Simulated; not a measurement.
# CuCl2: the cost of one run

Method: DFT PBE+U+D3(BJ), scalar-relativistic, plane waves, PAW.

5 further runs of the same task are left out: 2 that didn't finish, 3 set aside as unsound or not needed.

## 1. The starting structure

It takes space group Pmna (No. 53, orthorhombic). Conventional cell: a = 7.973 Å, b = 3.786 Å, c = 7.340 Å, α = 90.00°, β = 90.00°, γ = 90.00°. Cu (site symmetry 2/m) is surrounded by 2 O at 1.95 Å and 2 Cl at 2.30 Å. Around H (site symmetry 1) lie 1 O at 0.99 Å. Cl (site symmetry m) has 2 H at 2.12 Å and 1 Cu at 2.30 Å as nearest neighbours. O (site symmetry 2) is surrounded by 2 H at 0.99 Å.

As a file:

```
Cu H Cl O
1.0
     7.97323    0.00000    0.00000
     0.00000    3.78607    0.00000
     0.00000    0.00000    7.33952
Cu H Cl O
2 8 4 4
Direct
  0.00000 0.00000 0.00000
  0.50000 0.00000 0.50000
  0.31546 0.13319 0.08600
  0.18454 0.13319 0.41400
  0.18454 0.86681 0.58600
  0.31546 0.86681 0.91400
  0.68454 0.86681 0.91400
  0.81546 0.86681 0.58600
  0.81546 0.13319 0.41400
  0.68454 0.13319 0.08600
  0.00000 0.37332 0.24662
  0.50000 0.37332 0.25338
  0.50000 0.62668 0.74662
  0.00000 0.62668 0.75338
  0.24417 0.00000 0.00000
  0.25583 0.00000 0.50000
  0.75583 0.00000 0.00000
  0.74417 0.00000 0.50000
```

This cell was relaxed beforehand with the same method: volume 12.31 Å³/atom, gap on the mesh 1.28 eV, site moments up to 0.6 μB.

Reference energy of this cell: -19970.7329 eV (18 atoms, 4×6×4 mesh, zero smearing).

## 2. Case: all H2O taken out

What is left holds 2 Cu, 4 Cl; the cell stays neutral.

The cell holds 2 Cu, 4 Cl: a = 7.973 Å, b = 3.786 Å, c = 7.340 Å, α = 90.00°, β = 90.00°, γ = 90.00°.

## 3. Nothing relaxed

The input, input.yaml:

```yaml
crystal:
  lattice:
    - [7.9732261758, 0.0, 0.0]
    - [0.0, 3.7860719695, 0.0]
    - [0.0, 0.0, 7.3395155368]
  atoms:
    - { symbol: Cu, position: [0.0, 0.0, 0.0], spin: 1.0 }
    - { symbol: Cu, position: [0.5, 0.0, 0.5], spin: 1.0 }
    - { symbol: Cl, position: [0.0, 0.3733242648, 0.2466192068] }
    - { symbol: Cl, position: [0.5, 0.3733242648, 0.2533807932] }
    - { symbol: Cl, position: [0.5, 0.6266757352, 0.7466192068] }
    - { symbol: Cl, position: [0.0, 0.6266757352, 0.7533807932] }
basis:
  ecutwfc: 420
kpoints:
  mp_grid: { grid: [4, 6, 4] }
hamiltonian:
  xc: pbe
  dispersion: d3bj
  hubbard: { sites: [{ species: Cu, l: d, u_eff: 4.0 }] }
scf:
  occupations: { method: gaussian, width: 0.02 }
output:
  forces: true
  stress: true
  eigenvalues: true
  populations: true
magnetization:
  spin_polarized: true
```

The run is started by

```sh
$ dft run input.yaml --threads 4 --pin off --max-ram 9216MiB --backend cpu --events-out ev --progress --plain --runs-dir out
```

What time and memory should one allow on 4 threads of Intel Xeon Platinum 8488C (Sapphire Rapids), shared host?

About 33 s, with a peak of 1 GiB.
